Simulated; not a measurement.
# LuBe3: one candidate of a structure search, part 2 of 2

Aim: relax a trial structure of LuBe3 and see where it ends.

DFT PBE, scalar-relativistic, plane waves, PAW.

## 4. Full relaxation

The end of the coarse run is made exact in the group found at a tolerance of 0.06 Å and reduced to its primitive cell.

input.yaml

```yaml
crystal:
  lattice:
    - [0.0, 2.9354522248, 2.9354522248]
    - [2.9354522248, 0.0, 2.9354522248]
    - [2.9354522248, 2.9354522248, 0.0]
  atoms:
    - { symbol: Lu, position: [0.5, 0.5, 0.5] }
    - { symbol: Be, position: [0.25, 0.25, 0.25] }
    - { symbol: Be, position: [0.75, 0.75, 0.75] }
    - { symbol: Be, position: [0.0, 0.0, 0.0] }
basis:
  ecutwfc: 420
kpoints:
  mp_grid: { grid: [14, 14, 14] }
hamiltonian:
  xc: pbe
scf:
  occupations: { method: gaussian, width: 0.1 }
output:
  forces: true
  stress: true
  eigenvalues: true
relax:
  adjacent_minimum: "off"
  f_tol: 0.01
  max_steps: 80
  cell: { stress_tol: 0.05 }
```

Launch:

```console
$ dft run input.yaml --threads 1 --pin off --max-ram 2560MiB --backend cpu --events-out ev --progress --plain --runs-dir out
```

What it wrote:

```text
Warning: RAYON_NUM_THREADS=1 ignored (pool sized by the plan → 1); use --threads N
Engine: dft, x86_64-unknown-linux-gnu
Pseudopotentials: kind: paw
Pseudopotential: Lu, paw, valence charge 25, recommended cutoff 420 eV (normal), Lu.paw
Pseudopotential: Be, paw, valence charge 2, recommended cutoff 420 eV (normal), Be.paw
Functional definition: PBE
  parameter kappa = 0.804
  parameter beta = 0.06672455060314922
  exchange = pbe_x(kappa = kappa, mu = beta*pi^2/3)
  correlation = pbe_c(beta = beta)
Crystal: 4 atoms, lattice volume = 50.589 Å³
Basis set: ecut = 420 eV, 965 PW (Γ), exchange–correlation on 60×60×60 points (8 copies of the dense FFT grid, shifted against one another)
Bands: 20, of which v1, the nominal top of the filled ones, is band 16 counted from 1 (15 counted from 0)
Symmetry: 48 space group operations
Space group: Fm-3m (ITA 225), of the structure as read, at distance tolerance 3.7e-5 Å
k-points: 104 of 2744
Non-local potential: Lu, projectors of the file, l = 0: 3, l = 1: 2, l = 2: 2, l = 3: 3
Non-local potential: Be, projectors of the file, l = 0: 2, l = 1: 2, l = 2: 1
PAW form: soft (Blöchl's): semilocal exchange-correlation on the pseudo side does not see the compensation charge
PAW one-centre angular grid: Lu, 590 points (default); XC on 64 Gauss nodes
PAW one-centre angular grid: Be, 110 points (default); XC on 64 Gauss nodes
Initial density: superposition of atomic densities (neutral atoms: chi_scale 0, normalization atom), corrected by the library's trained network
Initial wavefunctions: pseudopotential atomic-orbital guess
Functional: x = pbe(κ = 0.804, μ = 0.2195149727645171), c = pbe(β = 0.06672455060314922)
SCF iter   1: F=—  HF=-15010.125948 eV  |F-HF|=—  |Δ(HF+E_count)|=         —  Δρ=2.08e-3  dr2=3.66e-3  ethr=1.77e-3  ⟨swp⟩=6.1  Hψ=11679  notcnv=0
preconditioner: auto → Kerker (q_TF=auto, 2.514 Å⁻¹)  [metal: Δε(μ)=0.055 eV  Ē_g=11.426 eV  σ=0.100 eV  W_gap=0.30  n_scr=14 (ndim 8)  ℏωp=28.1 eV  f_vac=0.000  D(μ)=0.86/eV (n_scr^D=0)]
SCF iter   2: F=—  HF=-15010.123294 eV  |F-HF|=—  |Δ(HF+E_count)|=   2.65e-3  Δρ=1.22e-3  dr2=1.30e-3  ethr=1.18e-5  ⟨swp⟩=2.5  Hψ=4957  notcnv=0  defer=3
SCF iter   3: F=—  HF=-15010.123214 eV  |F-HF|=—  |Δ(HF+E_count)|=   7.95e-5  Δρ=4.68e-4  dr2=1.11e-4  ethr=4.21e-6  ⟨swp⟩=2.0  Hψ=3254  notcnv=0  defer=3
SCF iter   4: F=—  HF=-15010.123026 eV  |F-HF|=—  |Δ(HF+E_count)|=   1.88e-4  Δρ=3.29e-4  dr2=3.29e-5  ethr=3.58e-7  ⟨swp⟩=3.0  Hψ=4547  notcnv=0  defer=5
SCF iter   5: F=—  HF=-15010.123032 eV  |F-HF|=—  |Δ(HF+E_count)|=   5.69e-6  Δρ=9.54e-5  dr2=2.97e-6  ethr=1.06e-7  ⟨swp⟩=2.9  Hψ=4504  notcnv=0  defer=5
SCF iter   6: F=—  HF=-15010.123027 eV  |F-HF|=—  |Δ(HF+E_count)|=   4.38e-6  Δρ=5.56e-5  dr2=5.24e-7  ethr=9.57e-9  ⟨swp⟩=2.9  Hψ=4711  notcnv=0  defer=5
SCF iter   7: F=-15010.123027 eV  HF=-15010.123027 eV  |F-HF|=1.36e-8  |Δ(HF+E_count)|=   5.91e-8  Δρ=1.29e-5  dr2=3.49e-8  ethr=3.23e-10  ⟨swp⟩=9.6  Hψ=13908  notcnv=0
SCF 1 converged in 7 iterations: F = -15010.123027 eV  dr2 = 3.49e-8
relax step   1: F+E_penalty+E_count = -15010.12302724 eV  Δ(F+E_penalty+E_count) = +0.000e0 eV  max|allowed force component| = 9.396e-19 eV/Å  Δτ_max = 0.0000 Å  P = +0.248 GPa  Ω = 50.589 Å³  (7 SCF iters, dr2 threshold 1.00e-7 eV, accepted)
Crystal: 4 atoms, lattice volume = 50.788 Å³
Initial density: handed on by an earlier stage of this run
Initial wavefunctions: those handed on with the density
iter 1 solved again at ethr=3.06e-7 eV; its pass at ethr=3.10e-3 eV (dr2=9.47e-5 eV) is discarded
SCF iter   1: F=—  HF=-15010.123078 eV  |F-HF|=—  |Δ(HF+E_count)|=         —  Δρ=2.79e-4  dr2=4.13e-5  ethr=3.06e-7  ⟨swp⟩=3.0  Hψ=13865  notcnv=0
preconditioner: auto → Kerker (q_TF=auto, 2.513 Å⁻¹)  [metal: Δε(μ)=0.038 eV  Ē_g=11.461 eV  σ=0.100 eV  W_gap=0.21  n_scr=14 (ndim 8)  ℏωp=28.1 eV  f_vac=0.000  D(μ)=0.86/eV (n_scr^D=0)]
SCF iter   2: F=—  HF=-15010.123072 eV  |F-HF|=—  |Δ(HF+E_count)|=   6.95e-6  Δρ=6.77e-5  dr2=3.29e-6  ethr=1.33e-7  ⟨swp⟩=2.6  Hψ=4289  notcnv=0
SCF iter   3: F=—  HF=-15010.123066 eV  |F-HF|=—  |Δ(HF+E_count)|=   5.44e-6  Δρ=8.68e-5  dr2=5.44e-6  ethr=1.06e-8  ⟨swp⟩=3.1  Hψ=4454  notcnv=0
SCF iter   4: F=—  HF=-15010.123064 eV  |F-HF|=—  |Δ(HF+E_count)|=   1.63e-6  Δρ=2.47e-5  dr2=6.08e-7  ethr=1.06e-8  ⟨swp⟩=2.0  Hψ=3696  notcnv=0
SCF iter   5: F=-15010.123064 eV  HF=-15010.123064 eV  |F-HF|=5.63e-8  |Δ(HF+E_count)|=   1.03e-8  Δρ=1.06e-5  dr2=5.37e-8  ethr=4.97e-10  ⟨swp⟩=8.5  Hψ=14103  notcnv=0
SCF 2 converged in 5 iterations: F = -15010.123064 eV  dr2 = 5.37e-8
relax step   2: F+E_penalty+E_count = -15010.12306439 eV  Δ(F+E_penalty+E_count) = -3.715e-5 eV  max|allowed force component| = 1.041e-17 eV/Å  Δτ_max = 0.0000 Å  P = -0.105 GPa  Ω = 50.788 Å³  energy of the carried Pulay correction = -5.135e-5 eV  (5 SCF iters, dr2 threshold 1.54e-7 eV, accepted)
Crystal: 4 atoms, lattice volume = 50.729 Å³
iter 1 solved again at ethr=2.24e-8 eV; its pass at ethr=3.10e-3 eV (dr2=6.93e-6 eV) is discarded
SCF iter   1: F=—  HF=-15010.123098 eV  |F-HF|=—  |Δ(HF+E_count)|=         —  Δρ=7.46e-5  dr2=2.94e-6  ethr=2.24e-8  ⟨swp⟩=3.0  Hψ=14073  notcnv=0
preconditioner: auto → Kerker (q_TF=auto, 2.513 Å⁻¹)  [metal: Δε(μ)=0.039 eV  Ē_g=11.454 eV  σ=0.100 eV  W_gap=0.22  n_scr=14 (ndim 8)  ℏωp=28.1 eV  f_vac=0.000  D(μ)=0.86/eV (n_scr^D=0)]
SCF iter   2: F=—  HF=-15010.123100 eV  |F-HF|=—  |Δ(HF+E_count)|=   2.08e-6  Δρ=1.71e-5  dr2=2.18e-7  ethr=9.49e-9  ⟨swp⟩=2.3  Hψ=3929  notcnv=0
SCF iter   3: F=—  HF=-15010.123099 eV  |F-HF|=—  |Δ(HF+E_count)|=   3.76e-7  Δρ=2.26e-5  dr2=3.75e-7  ethr=8.85e-11  ⟨swp⟩=8.4  Hψ=13710  notcnv=0
SCF iter   4: F=—  HF=-15010.123099 eV  |F-HF|=—  |Δ(HF+E_count)|=   1.10e-7  Δρ=6.60e-6  dr2=4.36e-8  ethr=7.03e-10  ⟨swp⟩=2.0  Hψ=3694  notcnv=0
SCF iter   5: F=-15010.123099 eV  HF=-15010.123099 eV  |F-HF|=5.75e-9  |Δ(HF+E_count)|=   1.66e-9  Δρ=2.53e-6  dr2=4.04e-9  ethr=8.85e-11  ⟨swp⟩=6.1  Hψ=10085  notcnv=0
SCF 3 converged in 5 iterations: F = -15010.123099 eV  dr2 = 4.04e-9
relax step   3: F+E_penalty+E_count = -15010.12309939 eV  Δ(F+E_penalty+E_count) = -3.499e-5 eV  max|allowed force component| = 1.706e-17 eV/Å  Δτ_max = 0.0000 Å  P = -0.001 GPa  Ω = 50.729 Å³  energy of the carried Pulay correction = -3.609e-5 eV  (5 SCF iters, dr2 threshold 2.74e-8 eV, accepted)
Initial wavefunctions: pseudopotential atomic-orbital guess (no wavefunctions were taken with the density)
iter 1 solved again at ethr=2.43e-8 eV; its pass at ethr=3.10e-3 eV (dr2=7.53e-6 eV) is discarded
SCF iter   1: F=—  HF=-15010.123135 eV  |F-HF|=—  |Δ(HF+E_count)|=         —  Δρ=3.54e-6  dr2=4.50e-9  ethr=2.43e-8  ⟨swp⟩=5.4  Hψ=21578  notcnv=0
preconditioner: auto → Kerker (q_TF=auto, 2.513 Å⁻¹)  [metal: Δε(μ)=0.039 eV  Ē_g=11.456 eV  σ=0.100 eV  W_gap=0.22  n_scr=14 (ndim 8)  ℏωp=28.1 eV  f_vac=0.000  D(μ)=0.86/eV (n_scr^D=0)]
SCF iter   2: F=—  HF=-15010.123137 eV  |F-HF|=—  |Δ(HF+E_count)|=   1.84e-6  Δρ=3.21e-6  dr2=3.11e-9  ethr=1.45e-11  ⟨swp⟩=3.9  Hψ=5835  notcnv=0
SCF iter   3: F=—  HF=-15010.123137 eV  |F-HF|=—  |Δ(HF+E_count)|=   2.37e-9  Δρ=1.61e-6  dr2=7.93e-10  ethr=1.00e-11  ⟨swp⟩=3.2  Hψ=4534  notcnv=0
SCF iter   4: F=—  HF=-15010.123137 eV  |F-HF|=—  |Δ(HF+E_count)|=  1.64e-11  Δρ=3.43e-7  dr2=5.35e-11  ethr=2.56e-12  ⟨swp⟩=2.0  Hψ=3307  notcnv=0
SCF iter   5: F=-15010.123137 eV  HF=-15010.123137 eV  |F-HF|=1.64e-11  |Δ(HF+E_count)|=  1.27e-11  Δρ=2.40e-7  dr2=2.49e-11  ethr=1.00e-12  ⟨swp⟩=7.0  Hψ=10961  notcnv=0
SCF 4 converged in 5 iterations: F = -15010.123137 eV  dr2 = 2.49e-11
relax step   4: F+E_penalty+E_count = -15010.12313674 eV  Δ(F+E_penalty+E_count) = -3.735e-5 eV  max|allowed force component| = 1.677e-17 eV/Å  Δτ_max = 0.0000 Å  P = -0.000 GPa  Ω = 50.729 Å³  stress off target by 1.71e-4 GPa  SCF on the basis re-selected at this cell (its energy is not comparable with the rows above)  (5 SCF iters)
basis re-selected at this cell: Δ(F+E_penalty+E_count) = -3.735e-5 eV, ΔP = +0.001 GPa vs the last step (what re-selecting the basis moved, of the pressure what is left beyond the Pulay correction that the steps carried, after the strain that the cell walked since its last selection, with what the two solves' SCF thresholds leave and, on support functions, any second-order correction that the steps lacked; it is no measure of the basis error at this ecutwfc). This SCF's stress stands 1.71e-4 GPa from its target on what of the cell is left free (relax.cell.stress_tol is 5.00e-2 GPa) and its largest allowed force component is 1.68e-17 eV/Å (relax.f_tol is 1.00e-2 eV/Å): within both
SCF converged after 5 iterations
Free energy (F): -15010.123137 eV
Harris-Foulkes:  -15010.123137 eV  (|F-HF|=1.64e-11)
Internal energy: -15010.118824 eV  (E = F + TS)
E sigma→0 (E₀):  -15010.120980 eV
Entropy (-TS):   -0.004313 eV (-1.078 meV/atom)
Fermi energy:    11.247434 eV
--- Per-component energies (eV) ---
  E_band       = -5.825619
  E_kinetic    = 482.069506
  E_local      = -7527.195448  (includes V_loc(G=0)·N_el)
  E_nonlocal   = 587.289592
  E_hartree    = 3213.072185
  E_xc         = -278.021000
  E_vxc        = -321.513477  (∫ρ·V_xc dr)
  E_paw        = -7552.561048  (= ΣΔE_a)
  E_vpaw       = 347.379566  (= ΣTr[D̂ρ^β])
  E_aug_tail   = 0.000027  (compensation charges beyond the density's cutoff)
  E_ewald      = -3934.772636
  E_smearing   = -0.004313  (= −TS)
  E_closure    = 0.000000  (closes the sum)
  Σ components = -15010.123137   (vs F -15010.123137, Δ=0.00e0)
--- Forces (eV/Å), atoms counted from 1 ---
  atom   1  Lu     0.00000000     0.00000000     0.00000000
  atom   2  Be    -0.00000000    -0.00000000    -0.00000000
  atom   3  Be     0.00000000     0.00000000     0.00000000
  atom   4  Be     0.00000000    -0.00000000    -0.00000000
  max |Σ_I F_I| component: 2.02e-18 eV/Å
--- Stress (GPa, compression-positive) ---
       -0.000171      -0.000000      -0.000000
       -0.000000      -0.000171      -0.000000
       -0.000000      -0.000000      -0.000171
  P = ⅓ Tr σ = -0.0002 GPa (-0.002 kbar)
--- Band table (eV; the first three rows and the last of 104) ---
  k-point 0: bands = ["-44.0291", "-14.7961", "-14.7961", "-14.7961", "2.8119", "6.9850", "7.0126", "7.0126", "7.0126", "7.0745", "7.0745", "7.0745", "9.7370", "9.7370", "9.7370", "13.5390", "13.5390", "13.5390", "13.7975", "13.7975"]
  k-point 1: bands = ["-44.0290", "-14.8015", "-14.7969", "-14.7969", "2.8844", "6.9861", "7.0125", "7.0143", "7.0143", "7.0717", "7.0717", "7.0746", "9.5778", "9.7649", "9.7649", "12.9159", "12.9159", "13.6157", "14.5722", "14.5722"]
  k-point 2: bands = ["-44.0287", "-14.8168", "-14.7993", "-14.7993", "3.0986", "6.9891", "7.0124", "7.0191", "7.0191", "7.0643", "7.0643", "7.0748", "9.1679", "9.8217", "9.8217", "12.3889", "12.3889", "13.7488", "15.5688", "15.5688"]
  k-point 103: bands = ["-44.0261", "-14.8746", "-14.8625", "-14.8413", "6.7025", "6.9585", "7.0197", "7.0219", "7.0292", "7.0408", "7.0474", "7.0777", "7.6396", "7.8355", "8.0589", "11.8359", "12.7304", "14.2565", "14.3516", "16.3177"]
--- Relaxed structure (3 steps of the walk, 3 accepted, 1 SCFs on fresh bases) ---
  F+E_penalty+E_count = -15010.12313674 eV   max|allowed force component| = 1.677e-17 eV/Å   (the final SCF, on the basis selected at the relaxed cell)
  cell:  # Å, volume = 50.7290 Å³
    - [4.4584505287836414e-35, 2.938160778089976, 2.938160778089976]
    - [2.938160778089976, 2.4839938660365997e-34, 2.938160778089976]
    - [2.938160778089976, 2.938160778089976, 3.8215290246716924e-35]
  atoms:
    - { symbol: Lu, position: [0.5, 0.5, 0.5] }
    - { symbol: Be, position: [0.25, 0.25, 0.25] }
    - { symbol: Be, position: [0.75, 0.75, 0.75] }
    - { symbol: Be, position: [-2.7944557714772846e-35, 2.5106052724065206e-35, 2.7850452564598906e-35] }
```

Run time: 54 s. Hardware: 1 thread of Intel Xeon at 2.50GHz (Skylake/Cascade Lake), shared host; peak memory 0.43 GiB.

Step by step:

```
step  E - E(step 1) (eV/cell)  largest force component (eV/Å)  pressure (GPa)  volume (Å³)
   1                   0.0000                          0.0000            0.25        50.59
   2                   0.0000                          0.0000           -0.10        50.79
   3                  -0.0001                          0.0000            0.00        50.73
   4                  -0.0001                          0.0000            0.00        50.73
```

Step 1 is the start. Step 4 repeats the geometry before it on a plane-wave basis chosen anew for that cell, so its energy need not be comparable with the rows above.

Lengths and angles in the start's conventional setting:

|  | before | after | change |
| --- | --- | --- | --- |
| a (Å) | 5.871 | 5.876 | +0.1 % |
| b (Å) | 5.871 | 5.876 | +0.1 % |
| c (Å) | 5.871 | 5.876 | +0.1 % |
| volume (Å³/atom) | 12.65 | 12.68 | +0.3 % |
| shortest distance (Å) | 2.542 | 2.545 | +0.1 % |
| space group (0.01 Å) | Fm-3m | Fm-3m | same |

Forces and stress were held to the start's 48 operations: a distortion of lower symmetry was not tested.

## 5. Changing settings: xc rpbe, occupations.method fermi_dirac, occupations.width 0.15

input.yaml

```yaml
crystal:
  lattice:
    - [0.0, 2.9381607781, 2.9381607781]
    - [2.9381607781, 0.0, 2.9381607781]
    - [2.9381607781, 2.9381607781, 0.0]
  atoms:
    - { symbol: Lu, position: [0.5, 0.5, 0.5] }
    - { symbol: Be, position: [0.25, 0.25, 0.25] }
    - { symbol: Be, position: [0.75, 0.75, 0.75] }
    - { symbol: Be, position: [0.0, 0.0, 0.0] }
basis:
  ecutwfc: 420
kpoints:
  mp_grid: { grid: [14, 14, 14] }
hamiltonian:
  xc: rpbe
scf:
  occupations: { method: fermi_dirac, width: 0.15 }
output:
  forces: true
  eigenvalues: true
  stress: true
```

Launch:

```console
$ dft run input.yaml --threads 1 --pin off --max-ram 2560MiB --backend cpu --events-out ev --progress --plain --runs-dir out
```

What it wrote, cut to the lines that bear on the results:

```text
Warning: RAYON_NUM_THREADS=1 ignored (pool sized by the plan → 1); use --threads N
band count auto-derived: 21 (N_el = 31.0; filled up to band 16; 20 by the electrons, moments and atoms)
[...]
Pseudopotentials: kind: paw
Pseudopotential: Lu, paw, valence charge 25, recommended cutoff 420 eV (normal), Lu.paw
Pseudopotential: Be, paw, valence charge 2, recommended cutoff 420 eV (normal), Be.paw
Functional definition: RPBE
[...]
Crystal: 4 atoms, lattice volume = 50.729 Å³
Basis set: ecut = 420 eV, 965 PW (Γ), exchange–correlation on 60×60×60 points (8 copies of the dense FFT grid, shifted against one another)
Bands: 21, of which v1, the nominal top of the filled ones, is band 16 counted from 1 (15 counted from 0)
Symmetry: 48 space group operations
Space group: Fm-3m (ITA 225), of the structure as read, at distance tolerance 3.7e-5 Å
k-points: 104 of 2744
[...]
SCF converged after 7 iterations
Free energy (F): -15025.187399 eV
[...]
E sigma→0 (E₀):  -15025.150697 eV
Entropy (-TS):   -0.073405 eV (-18.351 meV/atom)
Fermi energy:    11.364055 eV
[...]
--- Forces (eV/Å), atoms counted from 1 ---
  atom   1  Lu     0.00000000    -0.00000000    -0.00000000
  atom   2  Be     0.00000000     0.00000000    -0.00000000
  atom   3  Be    -0.00000000     0.00000000     0.00000000
  atom   4  Be    -0.00000000     0.00000000     0.00000000
[...]
--- Stress (GPa, compression-positive) ---
        2.639862       0.000000      -0.000000
        0.000000       2.639862      -0.000000
        0.000000      -0.000000       2.639862
  P = ⅓ Tr σ = 2.6399 GPa (26.399 kbar)
--- Band table (eV; the first three rows and the last of 104) ---
  k-point 0: bands = ["-43.9577", "-14.7144", "-14.7144", "-14.7144", "2.8796", "7.0780", "7.1059", "7.1059", "7.1059", "7.1673", "7.1673", "7.1673", "9.8478", "9.8478", "9.8478", "13.6462", "13.6462", "13.6462", "13.9145", "13.9145", "15.6515"]
[...]
```

It took 14 s on 1 thread of Intel Xeon at 2.50GHz (Skylake/Cascade Lake), shared host; peak memory 0.41 GiB.

```
    run     ending   energy change  pressure (GPa)  gap (eV)  force (eV/Å)  cycles  time
 step 4  converged               -             0.0      0.00          0.00       -  54 s
variant  converged  not comparable             2.6      0.00          0.00       7  14 s
```

Total energies don't compare across a change of functional; the pressure goes from 0.0 to 2.6 GPa. The smearing changed too.

## 6. Results

This closing draws on all 2 parts. Changes of volume or cell count from the first structure of part 1.

```
                              quantity                                                                      value
symmetry at the end (tolerance 0.05 Å)                                                space group Fm-3m (No. 225)
                     conventional cell  a = 5.876 Å, b = 5.876 Å, c = 5.876 Å, α = 90.00°, β = 90.00°, γ = 90.00°
                                volume                                                              12.68 Å³/atom
              energy over the elements                                                              +0.15 eV/atom
                       gap on the mesh                                                               none (metal)
```

What this shows: The symmetry goes from space group I4/mmm (No. 139) to space group Fm-3m (No. 225), and the volume per atom grows by 5.6 % from the first guess. With a positive formation energy it can't be a ground state. No finished test with a distortion of lower symmetry is shown, so the end may be a saddle point. Spin-orbit coupling is left out for Lu.
